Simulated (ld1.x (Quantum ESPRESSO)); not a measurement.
# Pseudopotential generation for Li: PAW, PBE

Task: generate the file, and judge it by its errors in other configurations, its logarithmic derivatives, its ghosts and its cutoff.

Method: ld1.x (Quantum ESPRESSO) 7.5, PBE, scalar-relativistic.

## Step 1: Starting point

The settings as typed:

```json
{
 "element": "lithium (Li, Z = 3)",
 "type": "PAW",
 "frozen core": "none",
 "valence charge": "3",
 "reference configuration": "1s2 2s1 2p0",
 "partial waves": "1s (bound): rcut 1.00, rcutus 1.10 bohr; 2s (bound): rcut 1.00, rcutus 1.10 bohr; 2p (bound, empty): rcut 3.40, rcutus 5.84 bohr; 2p channel at 1.4 Ry: rcut 3.40, rcutus 5.84 bohr; 3d channel at 0.5 Ry: rcut 3.60, rcutus 3.85 bohr; 3d channel at 2.6 Ry: rcut 3.60, rcutus 3.85 bohr",
 "local potential": "all-electron potential smoothed inside 1.30 bohr (lloc = -1)",
 "core correction": "not asked for",
 "augmentation charge": "BG, radius 0.90 bohr"
}
```

## Step 2: The generation run

Contents of Li.in:

```
 &input
   title='Li', zed=3., rel=1, dft='PBE', iswitch=3,
   config='[He] 2s1 2p0 3d-2',
   nld=3, rlderiv=6.35, eminld=-6.0, emaxld=5.0, deld=0.02
 /
 &inputp
   pseudotype=3, lpaw=.true., tm=.true., lloc=-1, rcloc=1.30,
   nlcc=.false.,
   which_augfun='BG', rmatch_augfun=0.90,
   file_pseudopw='Li.UPF', file_wfcaegen='ae.wfc', file_wfcncgen='nc.wfc', file_beta='beta', file_chi='chi', file_wfcusgen='us.wfc'
 /
6
1S  1  0   2.00   0.00  1.00  1.10  0.0
2S  2  0   1.00   0.00  1.00  1.10  0.0
2P  2  1   0.00   0.00  3.40  5.84  0.0
2P  2  1   0.00   1.40  3.40  5.84  0.0
3D  3  2  -2.00   0.50  3.60  3.85  0.0
3D  3  2  -2.00   2.60  3.60  3.85  0.0
 &test
   configts(1)='1s2 2s1 2p0'
 /
```

On the command line:

```sh
$ ld1.x < Li.in > Li.out
```

Output in Li.out (without the banner and most projector matrices):

```text
     Program LD1 v.7.5
     --------------------------- All-electron run ----------------------------

     Li
     scalar relativistic calculation

     atomic number is  3.00
     dft =PBE   lsd =0 sic =0 latt =0  beta=0.20 tr2=1.0E-14
     Exchange-correlation= PBE
                           (   1   4   3   4   0   0   0)
     mesh =1017 r(mesh) =  99.62247 a.u. xmin = -7.00 dx = 0.01250
     1 Ry =  13.60569312 eV, c = 137.03599908

     n l     nl                  e(Ry)          e(Ha)          e(eV)
     1 0     1S 1( 2.00)        -3.8112        -1.9056       -51.8546
     2 0     2S 1( 1.00)        -0.2113        -0.1056        -2.8742
     2 1     2P 1( 0.00)        -0.0801        -0.0401        -1.0900

     final scf error:  3.9E-15 reached in  30 iterations

     Etot =     -14.904546 Ry,      -7.452273 Ha,    -202.786677 eV

     Ekin =      14.808355 Ry,       7.404177 Ha,     201.477929 eV
     Encl =     -34.203215 Ry,     -17.101608 Ha,    -465.358450 eV
     Eh   =       8.064463 Ry,       4.032231 Ha,     109.722603 eV
     Exc  =      -3.574148 Ry,      -1.787074 Ha,     -48.628759 eV

     normalization and overlap integrals

     s(1S/1S) =  1.000000  <r> =   0.5819  <r2> =    0.4657  r(max) =   0.3593
     s(2S/2S) =  1.000000  <r> =   3.9071  <r2> =   18.2004  r(max) =   3.1233
     s(2P/2P) =  1.000000  <r> =   5.0407  <r2> =   31.4579  r(max) =   3.8148

     ------------------------ End of All-electron run ------------------------

     --------------------- Generating PAW atomic setup --------------------

      Generating local potential from pseudized AE potential:
      Matching radius rcloc =   1.3000

      Local pseudo, rcloc= 1.286 Estimated cut-off energy=    13.99 Ry

      Computing core charge for PAW:
      Integrated core pseudo-charge :   0.00
      Wfc-us  1S rcutus= 1.107  Estimated cut-off energy=    41.43 Ry
      Wfc-us  2S rcutus= 1.107  Estimated cut-off energy=    88.75 Ry
      Wfc-us  2P rcutus= 5.908  Estimated cut-off energy=     2.25 Ry
      Wfc-us  2P rcutus= 5.908  Estimated cut-off energy=     4.50 Ry
      Wfc-us  3D rcutus= 3.863  Estimated cut-off energy=     7.41 Ry
      Wfc-us  3D rcutus= 3.863  Estimated cut-off energy=     6.83 Ry

     Required augmentation: BG   radius:    0.900000
     Message from routine us2paw:
     WARNING: using Bloechl style augmentation functions is not a good idea, as analytical overlap are not implemented in pwscf: use BESSEL or GAUSS instead.
     Message from routine us2paw:
     WARNING: using Bloechl style augmentation functions is not a good idea, as analytical overlap are not implemented in pwscf: use BESSEL or GAUSS instead.
     Message from routine us2paw:
     WARNING: using Bloechl style augmentation functions is not a good idea, as analytical overlap are not implemented in pwscf: use BESSEL or GAUSS instead.
     Message from routine us2paw:
     WARNING: using Bloechl style augmentation functions is not a good idea, as analytical overlap are not implemented in pwscf: use BESSEL or GAUSS instead.
     [... 1 repeated line left out ...]
     WARNING: using Bloechl style augmentation functions is not a good idea, as analytical overlap are not implemented in pwscf: use BESSEL or GAUSS instead.
     [... 1 repeated line left out ...]
     WARNING: using Bloechl style augmentation functions is not a good idea, as analytical overlap are not implemented in pwscf: use BESSEL or GAUSS instead.
     [... 1 repeated line left out ...]
     WARNING: using Bloechl style augmentation functions is not a good idea, as analytical overlap are not implemented in pwscf: use BESSEL or GAUSS instead.
     [... 1 repeated line left out ...]
     WARNING: using Bloechl style augmentation functions is not a good idea, as analytical overlap are not implemented in pwscf: use BESSEL or GAUSS instead.
     [... 1 repeated line left out ...]
     WARNING: using Bloechl style augmentation functions is not a good idea, as analytical overlap are not implemented in pwscf: use BESSEL or GAUSS instead.
     [... 1 repeated line left out ...]
     WARNING: using Bloechl style augmentation functions is not a good idea, as analytical overlap are not implemented in pwscf: use BESSEL or GAUSS instead.
     [... 1 repeated line left out ...]
     WARNING: using Bloechl style augmentation functions is not a good idea, as analytical overlap are not implemented in pwscf: use BESSEL or GAUSS instead.
     [... 1 repeated line left out ...]
     WARNING: using Bloechl style augmentation functions is not a good idea, as analytical overlap are not implemented in pwscf: use BESSEL or GAUSS instead.
     [... 1 repeated line left out ...]
     WARNING: using Bloechl style augmentation functions is not a good idea, as analytical overlap are not implemented in pwscf: use BESSEL or GAUSS instead.
     [... 1 repeated line left out ...]
     WARNING: using Bloechl style augmentation functions is not a good idea, as analytical overlap are not implemented in pwscf: use BESSEL or GAUSS instead.
     [... 1 repeated line left out ...]
     WARNING: using Bloechl style augmentation functions is not a good idea, as analytical overlap are not implemented in pwscf: use BESSEL or GAUSS instead.
     [... 1 repeated line left out ...]
     WARNING: using Bloechl style augmentation functions is not a good idea, as analytical overlap are not implemented in pwscf: use BESSEL or GAUSS instead.
     [... 1 repeated line left out ...]
     WARNING: using Bloechl style augmentation functions is not a good idea, as analytical overlap are not implemented in pwscf: use BESSEL or GAUSS instead.
     [... 1 repeated line left out ...]
     WARNING: using Bloechl style augmentation functions is not a good idea, as analytical overlap are not implemented in pwscf: use BESSEL or GAUSS instead.
     [... 1 repeated line left out ...]
     WARNING: using Bloechl style augmentation functions is not a good idea, as analytical overlap are not implemented in pwscf: use BESSEL or GAUSS instead.
     [... 1 repeated line left out ...]
     WARNING: using Bloechl style augmentation functions is not a good idea, as analytical overlap are not implemented in pwscf: use BESSEL or GAUSS instead.
     [... 1 repeated line left out ...]
     WARNING: using Bloechl style augmentation functions is not a good idea, as analytical overlap are not implemented in pwscf: use BESSEL or GAUSS instead.
     [... 1 repeated line left out ...]
     WARNING: using Bloechl style augmentation functions is not a good idea, as analytical overlap are not implemented in pwscf: use BESSEL or GAUSS instead.
     [... 1 repeated line left out ...]
     WARNING: using Bloechl style augmentation functions is not a good idea, as analytical overlap are not implemented in pwscf: use BESSEL or GAUSS instead.
     [... 1 repeated line left out ...]
     WARNING: using Bloechl style augmentation functions is not a good idea, as analytical overlap are not implemented in pwscf: use BESSEL or GAUSS instead.
     [... 1 repeated line left out ...]
     WARNING: using Bloechl style augmentation functions is not a good idea, as analytical overlap are not implemented in pwscf: use BESSEL or GAUSS instead.
     Gaussians generated with zeta:    37.345679

     Estimated PAW energy =  -14.904540 Ryd

     The PAW screened D coefficients
    -4.02341    -0.65215     0.00000     0.00000     0.00000     0.00000
    -0.65215    -0.27505     0.00000     0.00000     0.00000     0.00000
     0.00000     0.00000    -0.02005     0.01152     0.00000     0.00000
     0.00000     0.00000     0.01152     0.19453     0.00000     0.00000
     0.00000     0.00000     0.00000     0.00000    -0.00177     0.00708
     0.00000     0.00000     0.00000     0.00000     0.00708     0.18629

     The PAW descreened D coefficients (US)
    -1.51357    -0.58359     0.00000     0.00000     0.00000     0.00000
    -0.58359    -0.34065     0.00000     0.00000     0.00000     0.00000
     0.00000     0.00000     1.08123     0.84966     0.00000     0.00000
     0.00000     0.00000     0.84966     1.27482     0.00000     0.00000
     0.00000     0.00000     0.00000     0.00000    -0.03448     0.21002
     0.00000     0.00000     0.00000     0.00000     0.21002     0.92238

     ------------------- End of pseudopotential generation -------------------

     [... the all-electron block is printed once more ...]


     Computing logarithmic derivative in   6.32909
     Computing logarithmic derivative in   6.32909
     Computing the partial wave expansion
     R is outside the sphere for l=    0 j= 0.00
     R is outside the sphere for l=    0 j= 0.00
     R is outside the sphere for l=    1 j= 0.00
     R is outside the sphere for l=    1 j= 0.00
     R is outside the sphere for l=    2 j= 0.00
     R is outside the sphere for l=    2 j= 0.00

     ---------------------- Testing the pseudopotential ----------------------

     Li
     scalar relativistic calculation

     atomic number is  3.00   valence charge is  3.00
     dft = SLA  PW   PBX  PBC   lsd =0 sic =0 latt =0  beta=0.20 tr2=1.0E-14
     mesh =1017 r(mesh) =  99.62247 xmin = -7.00 dx = 0.01250

     n l     nl             e AE (Ry)        e PS (Ry)    De AE-PS (Ry)
     1 0     1S   1( 2.00)       -3.81124       -3.81122       -0.00002
     2 0     2S   1( 1.00)       -0.21125       -0.21125       -0.00000
     2 1     2P   1( 0.00)       -0.08011       -0.08012        0.00000

     eps = 1.6E-15  iter =  4

     Etot =     -14.904546 Ry,      -7.452273 Ha,    -202.786677 eV
     Etotps =   -14.904535 Ry,      -7.452267 Ha,    -202.786527 eV

     Ekin =      14.808469 Ry,       7.404234 Ha,     201.479485 eV
     Encl =     -34.203338 Ry,     -17.101669 Ha,    -465.360114 eV
     Ehrt =       8.064496 Ry,       4.032248 Ha,     109.723052 eV
     Ecxc =      -3.574162 Ry,      -1.787081 Ha,     -48.628949 eV

     ---------------------- End of pseudopotential test ----------------------
```

Wall time 1 s (1 thread of Neoverse-V2, shared host). (Generation and the later configuration tests together.)

Partial waves on a coarse radial grid (AE all-electron, PS pseudo):

```
r (bohr)    2s AE    2s PS   2p AE   2p PS
   0.292  -0.1887  -0.2497  0.0270  0.0062
   0.584  -0.1142  -0.1740  0.0783  0.0244
   0.876   0.0200   0.0153  0.1341  0.0535
   1.168   0.1526   0.1526  0.1881  0.0914
   1.460   0.2651   0.2651  0.2373  0.1358
   1.752   0.3530   0.3530  0.2807  0.1840
   2.044   0.4206   0.4206  0.3202  0.2330
   2.336   0.4695   0.4695  0.3551  0.2801
   2.628   0.5006   0.5006  0.3836  0.3229
   2.920   0.5162   0.5162  0.4054  0.3594
   3.212   0.5190   0.5190  0.4208  0.3884
   3.504   0.5111   0.5111  0.4298  0.4090
   3.796   0.4951   0.4951  0.4331  0.4213
   4.088   0.4730   0.4730  0.4315  0.4259
   4.380   0.4468   0.4468  0.4257  0.4239
   4.672   0.4181   0.4181  0.4165  0.4165
   4.964   0.3881   0.3881  0.4047  0.4052
   5.256   0.3581   0.3581  0.3911  0.3914
   5.548   0.3286   0.3286  0.3762  0.3763
   5.840   0.3002   0.3002  0.3604  0.3604
   6.132   0.2732   0.2732  0.3441  0.3441
   6.424   0.2478   0.2478  0.3275  0.3275
   6.716   0.2242   0.2242  0.3109  0.3109
   7.008   0.2022   0.2022  0.2944  0.2944
   7.300   0.1820   0.1820  0.2781  0.2781
   7.592   0.1634   0.1634  0.2621  0.2621
```

## Step 3: Configuration tests

Contents of Li.test.in:

```
 &input
   title='Li', zed=3., rel=1, dft='PBE', iswitch=2,
   config='[He] 2s1 2p0 3d-2'
 /
 &test
   file_pseudo='Li.UPF', nconf=5,
   configts(1)='1s2 2s1 2p0',
   configts(2)='1s2 2s0 2p0',
   configts(3)='1s2 2s0.5 2p0',
   configts(4)='1s2 2s0 2p1',
   configts(5)='1s1 2s1 2p0'
 /
```

On the command line:

```sh
$ ld1.x < Li.test.in > Li.test.out
```

Li.test.out, the pseudopotential blocks, each with the warnings that came before it:

```text
     ---------------------- Testing the pseudopotential ----------------------

     Li
     scalar relativistic calculation

     atomic number is  3.00   valence charge is  3.00
     dft =SLA  PW   PBX  PBC   lsd =0 sic =0 latt =0  beta=0.20 tr2=1.0E-14
     mesh =1017 r(mesh) =  99.62247 xmin = -7.00 dx = 0.01250

     n l     nl             e AE (Ry)        e PS (Ry)    De AE-PS (Ry)
     1 0     1S   1( 2.00)       -3.81124       -3.81122       -0.00002
     2 0     2S   1( 1.00)       -0.21125       -0.21125       -0.00000
     2 1     2P   1( 0.00)       -0.08011       -0.08012        0.00000

     eps = 1.6E-15  iter =  4

     Etot =     -14.904546 Ry,      -7.452273 Ha,    -202.786677 eV
     Etotps =   -14.904535 Ry,      -7.452267 Ha,    -202.786527 eV

     Ekin =      14.808469 Ry,       7.404234 Ha,     201.479485 eV
     Encl =     -34.203338 Ry,     -17.101669 Ha,    -465.360114 eV
     Ehrt =       8.064496 Ry,       4.032248 Ha,     109.723052 eV
     Ecxc =      -3.574162 Ry,      -1.787081 Ha,     -48.628949 eV

     ---------------------- End of pseudopotential test ----------------------

     Warning: n=1, l=0 expected 0 nodes, found 1
     ---------------------- Testing the pseudopotential ----------------------

     Li
     [...]
     n l     nl             e AE (Ry)        e PS (Ry)    De AE-PS (Ry)
     1 0     1S   1( 2.00)       -4.44039       -4.44053        0.00014
     2 0     2S   1( 0.00)       -0.49921       -0.49921       -0.00000
     2 1     2P   1( 0.00)       -0.34903       -0.34381       -0.00522  !

     eps = 3.6E-15  iter =  9

     Etot =     -14.515244 Ry,      -7.257622 Ha,    -197.489960 eV
     Etotps =   -14.515232 Ry,      -7.257616 Ha,    -197.489797 eV
     dEtot_ae =       0.389301 Ry
     dEtot_ps =       0.389302 Ry,   Delta E=      -0.000001 Ry

     [...]
     ---------------------- End of pseudopotential test ----------------------

     ---------------------- Testing the pseudopotential ----------------------

     Li
     [...]
     n l     nl             e AE (Ry)        e PS (Ry)    De AE-PS (Ry)
     1 0     1S   1( 2.00)       -4.09819       -4.09822        0.00003
     2 0     2S   1( 0.50)       -0.39271       -0.39271       -0.00000
     2 1     2P   1( 0.00)       -0.24582       -0.24625        0.00043

     eps = 1.6E-15  iter =  9

     Etot =     -14.753971 Ry,      -7.376986 Ha,    -200.738002 eV
     Etotps =   -14.753960 Ry,      -7.376980 Ha,    -200.737851 eV
     dEtot_ae =       0.150575 Ry
     dEtot_ps =       0.150575 Ry,   Delta E=      -0.000000 Ry

     [...]
     ---------------------- End of pseudopotential test ----------------------

     ---------------------- Testing the pseudopotential ----------------------

     Li
     [...]
     n l     nl             e AE (Ry)        e PS (Ry)    De AE-PS (Ry)
     1 0     1S   1( 2.00)       -3.92186       -3.93179        0.00992  !
     2 0     2S   1( 0.00)       -0.24600       -0.25606        0.01006  !
     2 1     2P   1( 1.00)       -0.11492       -0.11605        0.00113

     eps = 2.3E-15  iter = 22

     Etot =     -14.773194 Ry,      -7.386597 Ha,    -200.999544 eV
     Etotps =   -14.776036 Ry,      -7.388018 Ha,    -201.038208 eV
     dEtot_ae =       0.131352 Ry
     dEtot_ps =       0.128499 Ry,   Delta E=       0.002853 Ry

     [...]
     ---------------------- End of pseudopotential test ----------------------

     Warning: n=2, l=1 expected 0 nodes, found 2
     ---------------------- Testing the pseudopotential ----------------------

     Li
     [...]
     n l     nl             e AE (Ry)        e PS (Ry)    De AE-PS (Ry)
     1 0     1S   1( 1.00)       -6.31951       -6.31643       -0.00308
     2 0     2S   1( 1.00)       -0.91143       -0.91235        0.00092
     2 1     2P   1( 0.00)       -0.74328       -0.81717        0.07388  !

     eps = 5.6E-15  iter = 20

     Etot =      -9.876674 Ry,      -4.938337 Ha,    -134.378989 eV
     Etotps =    -9.877469 Ry,      -4.938734 Ha,    -134.389806 eV
     dEtot_ae =       5.027872 Ry
     dEtot_ps =       5.027066 Ry,   Delta E=       0.000806 Ry

     [...]
     ---------------------- End of pseudopotential test ----------------------
```

Energies count from the reference configuration 1s2 2s1 2p0; the error is all-electron less pseudo. A star marks tests that logged a warning.

```tsv
valence configuration	charge	ΔE all-electron (eV)	error AE − PS (meV)
1s2 2s0 2p0 *	+1	5.297	0.0
1s2 2s0.5 2p0	+0.5	2.049	0.0
1s2 2s0 2p1	0	1.787	+39
1s1 2s1 2p0 *	+1	68.408	+11
```

## Step 4: Does it scatter like the atom?

Taken from the files of the generation run. The phase is arctan(r·u′/u) with u = r·R, unwrapped, with energies in Ry. A pole is an energy at which the radial function vanishes at the test radius. The pseudo phase is shifted by a multiple of π to meet the all-electron one at the reference energy. Levels narrower than the energy grid can be missing from the poles. The last column is the largest difference on the grid between −1 and +1 Ry.

```tsv
channel	radius (bohr)	reference (Ry)	poles AE	poles PS	window around the reference with phases within 0.05 rad (Ry)	largest difference near zero (rad)
s	6.33	-0.21	-0.15, 0.78, 2.27, 4.33	-0.15, 0.78, 2.27, 4.33	the whole range	0.000
p	6.33	-0.08	0.03, 0.84, 2.15, 4.00	0.03, 0.86, 2.19, 4.07	below 0.2	0.163
d	6.33	0.50	0.48, 1.61, 3.25	0.48, 1.61, 2.75, 3.30	below 2.7	0.001
```

Phases (rad) along the scan:

```
E (Ry)     p AE     p PS     s AE     s PS
 -6.00    1.506    1.506    1.506    1.506
 -5.48    1.503    1.503    1.502    1.502
 -4.96    1.499    1.499    1.499    1.499
 -4.44    1.495    1.495    1.495    1.495
 -3.92    1.490    1.490    1.490    1.490
 -3.40    1.484    1.484    1.483    1.483
 -2.88    1.476    1.476    1.476    1.476
 -2.36    1.466    1.466    1.465    1.465
 -1.84    1.452    1.452    1.450    1.450
 -1.32    1.429    1.429    1.425    1.425
 -0.80    1.383    1.384    1.373    1.373
 -0.28    1.181    1.185    0.731    0.731
  0.24   -1.978   -1.919   -2.738   -2.738
  0.76   -4.671   -4.650   -4.702   -4.702
  1.28   -5.056   -5.052   -5.029   -5.029
  1.80   -7.752   -7.745   -7.718   -7.718
  2.32   -7.889   -7.878   -7.862   -7.862
  2.84   -8.150   -8.061   -7.983   -7.983
  3.36  -10.865  -10.825  -10.592  -10.591
  3.88  -10.981  -10.972  -10.940  -10.940
  4.40  -11.043  -11.035  -11.003  -11.003
  4.92  -11.235  -11.195  -11.065  -11.065
```

## Step 5: Cutoff and ghost test in a Bessel basis

A separate test, outside the generator: the pseudo-atom's Hamiltonian at the reference potential is diagonalised in spherical Bessel functions j_l(qr) that vanish at 20 bohr, with q² up to the cutoff.

All-electron valence levels (Ry): 1s -3.8112, 2s -0.2112, 2p -0.0801. The lowest levels of each channel (Ry) by cutoff; the last column sums, over occupied levels, occupation times the distance from the level at 400 Ry. A positive value at high cutoff is not a bound level.

```
cutoff (Ry)     s #1     s #2     p #1    d #1    f #1  Σ f·Δε (mRy)
          8  -3.2891  -0.1671  -0.0801  0.0440  0.0982        1088.4
         12  -3.5818  -0.1799  -0.0801  0.0439  0.0982         490.3
         18  -3.7375  -0.1893  -0.0801  0.0439  0.0982         169.5
         21  -3.7660  -0.1919  -0.0801  0.0439  0.0982         109.8
         30  -3.7997  -0.1969  -0.0801  0.0439  0.0982          37.3
         40  -3.8099  -0.2023  -0.0801  0.0439  0.0982          11.6
         45  -3.8107  -0.2042  -0.0801  0.0439  0.0982           8.2
         50  -3.8110  -0.2069  -0.0801  0.0439  0.0982           4.9
         55  -3.8110  -0.2084  -0.0801  0.0439  0.0982           3.4
         70  -3.8111  -0.2109  -0.0801  0.0439  0.0982           0.7
         90  -3.8112  -0.2112  -0.0801  0.0439  0.0982           0.1
        400  -3.8112  -0.2112  -0.0801  0.0439  0.0982           0.0
```

The sum stays within 10 mRy from 45 Ry and within 1 mRy from 70 Ry. The sum leaves out empty levels, which can need more. Ghost test: no level below the all-electron spectrum of its channel (s, p, d, f tested).

## Step 6: What came out

| quantity | value |
| --- | --- |
| cutoffs for 10 and 1 mRy, occupied levels | 45 Ry and 70 Ry |
| bound ghosts | none found |
| largest test error (AE − PS) | +39 meV, for 1s2 2s0 2p1 |
| largest phase difference near zero energy, channels read | 0.163 rad |
| lowest eigenvalue of the overlap (Bessel basis) | 0.230 (s) |

What this shows: The worst unpolarised test, 1s2 2s0 2p1, is off by 39 meV on 1.8 eV; by total energies transferability rates as fair. It counts as of middling hardness, with 45 Ry needed at the looser tolerance. The slowest occupied level is 2s: taken alone it needs 70 Ry to come within 1 mRy, against 45 Ry for 1s. It is free of bound ghosts as far as tested. Near zero energy the largest phase difference among the channels read is 0.16 rad, in the p channel. All of this concerns the isolated atom, not yet a solid.
